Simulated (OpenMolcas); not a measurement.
# Ni²⁺ among point charges: CASSCF and CASPT2 levels and susceptibility, part 2 of 2

Aim: the splitting of the states of Ni²⁺ in the field of 3 point charges, its lowest levels with spin-orbit coupling and its magnetic susceptibility.

OpenMolcas 26.06; ANO-RCC-VDZP, DKH2, active space 8 electrons in 5 orbitals (3d), orbitals: per spin and parity. Surroundings: 3 point charges of -0.98 e arranged as a planar triangle (D3h), 1.76 Å from the ion. Earlier steps stand in the parts before.

## (6) CASPT2: IPEA 0.25, imaginary shift 0.1 (closed shells correlated: 3s 3p)

Contents of a.inp:

```
>>> COPY JOB001 $Project.JobIph
&CASPT2
Multistate=10 1 2 3 4 5 6 7 8 9 10
NoMult
Frozen=5
IPEA=0.25
Imaginary=0.1
MaxIter=60
WThr=0.0 0.3 0.05
PrWF=0.5
NoMix
>>> COPY JOB002 $Project.JobIph
&CASPT2
Multistate=15 1 2 3 4 5 6 7 8 9 10 11 12 13 14 15
NoMult
Frozen=5
IPEA=0.25
Imaginary=0.1
MaxIter=60
WThr=0.0 0.3 0.05
PrWF=0.5
NoMix
```

The run is started by

```console
$ OMP_NUM_THREADS=1 MOLCAS_MEM=1689 MOLCAS_PROJECT=a pymolcas a.inp > a.log
```

The program printed:

```text
Orbital specifications:
      -----------------------

      Symmetry species                           1
                                                 a
      Frozen orbitals                            5
      Inactive orbitals                          4
      Active orbitals                            5
      Secondary orbitals                        20
      Deleted orbitals                           0
      Number of basis functions                 34
Type of calculation                        SS-CASPT2
      Fock operator                              state-specific
      IPEA shift                                 0.25
      Real shift                                 0.00
      Imaginary shift                            0.10
      The input orbitals will be transformed to quasi-canonical
Reference energy:       -1519.9677168972
      E2 (Non-variational):      -0.4703549927
      Shift correction:          -0.0001381716
      E2 (Variational):          -0.4704931643
      Total energy:           -1520.4382100615
      Residual norm:              0.0000003394
      Reference weight:           0.93247
      Contributions to the CASPT2 correlation energy
      Active & Virtual Only:         -0.2358867086
      One Inactive Excited:          -0.1801431684
      Two Inactive Excited:          -0.0543251157
Reference energy:       -1519.9677036372
      E2 (Non-variational):      -0.4703564986
      Shift correction:          -0.0001382270
      E2 (Variational):          -0.4704947256
      Total energy:           -1520.4381983629
      Residual norm:              0.0000003393
      Reference weight:           0.93246
      Contributions to the CASPT2 correlation energy
      Active & Virtual Only:         -0.2358896180
      One Inactive Excited:          -0.1801416524
      Two Inactive Excited:          -0.0543252282
::    CASPT2 Root  1     Total energy:  -1520.43821006
::    CASPT2 Root  2     Total energy:  -1520.43819836
::    CASPT2 Root  3     Total energy:  -1520.42636292
::    CASPT2 Root  4     Total energy:  -1520.42668079
::    CASPT2 Root  5     Total energy:  -1520.42972899
::    CASPT2 Root  6     Total energy:  -1520.42751993
::    CASPT2 Root  7     Total energy:  -1520.42752024
::    CASPT2 Root  8     Total energy:  -1520.36836672
::    CASPT2 Root  9     Total energy:  -1520.33617873
::    CASPT2 Root 10     Total energy:  -1520.33617874
Orbital specifications:
      -----------------------

      Symmetry species                           1
                                                 a
      Frozen orbitals                            5
      Inactive orbitals                          4
      Active orbitals                            5
      Secondary orbitals                        20
      Deleted orbitals                           0
      Number of basis functions                 34
Type of calculation                        SS-CASPT2
      Fock operator                              state-specific
      IPEA shift                                 0.25
      Real shift                                 0.00
      Imaginary shift                            0.10
      The input orbitals will be transformed to quasi-canonical
Reference energy:       -1519.8998327517
      E2 (Non-variational):      -0.4837259156
      Shift correction:          -0.0001438068
      E2 (Variational):          -0.4838697224
      Total energy:           -1520.3837024740
      Residual norm:              0.0000002202
      Reference weight:           0.93028
      Contributions to the CASPT2 correlation energy
      Active & Virtual Only:         -0.2411353085
      One Inactive Excited:          -0.1808653408
      Two Inactive Excited:          -0.0617252663
Reference energy:       -1519.8924656969
      E2 (Non-variational):      -0.4830488158
      Shift correction:          -0.0001426733
      E2 (Variational):          -0.4831914891
      Total energy:           -1520.3756571860
      Residual norm:              0.0000002046
      Reference weight:           0.93042
      Contributions to the CASPT2 correlation energy
      Active & Virtual Only:         -0.2404201314
      One Inactive Excited:          -0.1812132772
      Two Inactive Excited:          -0.0614154072
::    CASPT2 Root  1     Total energy:  -1520.38370247
::    CASPT2 Root  2     Total energy:  -1520.37565719
::    CASPT2 Root  3     Total energy:  -1520.37565702
::    CASPT2 Root  4     Total energy:  -1520.36257303
::    CASPT2 Root  5     Total energy:  -1520.36254843
::    CASPT2 Root  6     Total energy:  -1520.35454506
::    CASPT2 Root  7     Total energy:  -1520.35472448
::    CASPT2 Root  8     Total energy:  -1520.33301646
::    CASPT2 Root  9     Total energy:  -1520.33297318
::    CASPT2 Root 10     Total energy:  -1520.31237105
::    CASPT2 Root 11     Total energy:  -1520.31255401
::    CASPT2 Root 12     Total energy:  -1520.29997396
::    CASPT2 Root 13     Total energy:  -1520.29997420
::    CASPT2 Root 14     Total energy:  -1520.29738827
::    CASPT2 Root 15     Total energy:  -1520.18809314
```

This run: 1.9 s of run time, 1 thread, shared host.

SS-CASPT2: lowest energy less the reference's lowest, -0.4705 hartree; reference weights 0.926 to 0.935.

States without spin-orbit coupling:

```tsv
state	degeneracy	E (cm-1)	free-ion L (%)
3A1	1	0	F (100)
3A2	1	3	F (100)
3A2	1	1861	F (91)
3E	2	2346	F (98)
3E	2	2565	F (100)
1A1	1	11963	D (97)
1E	2	13729	D (98)
3A2	1	15329	P (91)
1E	2	16603	D (96)
1E	2	18343	G (100)
3E	2	22393	P (98)
1A1	1	23087	G (100)
1A2	1	23097	G (100)
1E	2	27598	G (96)
1E	2	30339	G (98)
1A1	1	30907	G (98)
1A1	1	54894	S (99)
```

With spin-orbit coupling:

```tsv
E (cm-1)	Degeneracy	Label	2S+1	g
0	2	E	3	0.00 0.00 9.99
880	1	A2	3	
890	1	A1	3	
1820	2	E	3	0.00 0.00 2.51
2090	1	A1	3	
2200	2	E	3	0.00 0.00 2.96
2660	2	E	3	0.00 0.00 5.01
3090	1	A2	3	
3090	1	A1	3	
3600	2	E	3	0.00 0.00 2.24
3770	1	A2	3	
4230	2	E	3	0.00 0.00 4.47
4410	1	A1	3	
4740	2	E	3	0.00 0.00 0.80
13040	1	A1	1	
14530	2	E	1	0.00 0.00 2.30
16480	1	A1	3	
16720	2	E	3	0.00 0.00 3.69
17570	2	E	1	0.00 0.00 4.05
19430	2	E	1	0.00 0.00 7.98
23270	2	E	3	0.00 0.00 5.94
23510	2	E	3	0.00 0.00 2.00
23790	1	A1	3	
23800	1	A2	3
```

Powder χT (cm³ K/mol): 3.12 at 2 K, 3.13 at 5 K, 3.13 at 10 K, 3.15 at 20 K, 3.18 at 50 K, 3.24 at 100 K, 3.30 at 150 K, 3.36 at 200 K, 3.41 at 250 K, 3.45 at 300 K.

## (7) The methods side by side

A. CASSCF
B. SS-CASPT2, IPEA 0.25, imaginary shift 0.1 (closed shells correlated: 3s 3p)

```tsv
method	ground state	first state of that spin (cm-1)	first gap with spin-orbit (cm-1)	χT at 300 K
A	3A1	3A2 2.91	653.1	3.58
B	3A1	3A2 2.568	884.9	3.45
```

## (8) Summary of results

What follows sums up all 2 parts.

| quantity | value |
| --- | --- |
| method | SS-CASPT2, IPEA 0.25, imaginary shift 0.1 (closed shells correlated: 3s 3p) |
| spin-free ground state | 3A1, 1-fold in its orbital part |
| first state of the same spin within the active space | 3A2 at 2.57 cm⁻¹ |
| lowest level | 2-fold E, g = 0.00, 0.00, 9.99 |
| next level | 884.9 cm⁻¹ |
| χT at 300 K | 3.45 cm³ K/mol |
| effective moment at 300 K | 5.25 μB |

Cost by method:

```tsv
method	time of its own steps	time with the reference
A. CASSCF	4.8 s	4.8 s
B. SS-CASPT2, IPEA 0.25, imaginary shift 0.1, +3s 3p	1.9 s	6.8 s
```

Times are of one thread on a shared host.

In words: The spin-free ground state (3A1) comes to 100 % from free-ion F terms and keeps the highest spin of the shell. χT at 300 K is 3.45, against 1.00 cm³ K/mol for the spin alone, so orbital moment adds to it. CASPT2 does not keep the components of a term degenerate, and the means are used. The field of point charges can differ much from that of real complexes. This is an electrostatic model: the charges have no orbitals.

Timing: of two timed runs behind this, the shorter took 1.9 s of wall time and the longer 4.8 s, on one thread (processor not recorded).
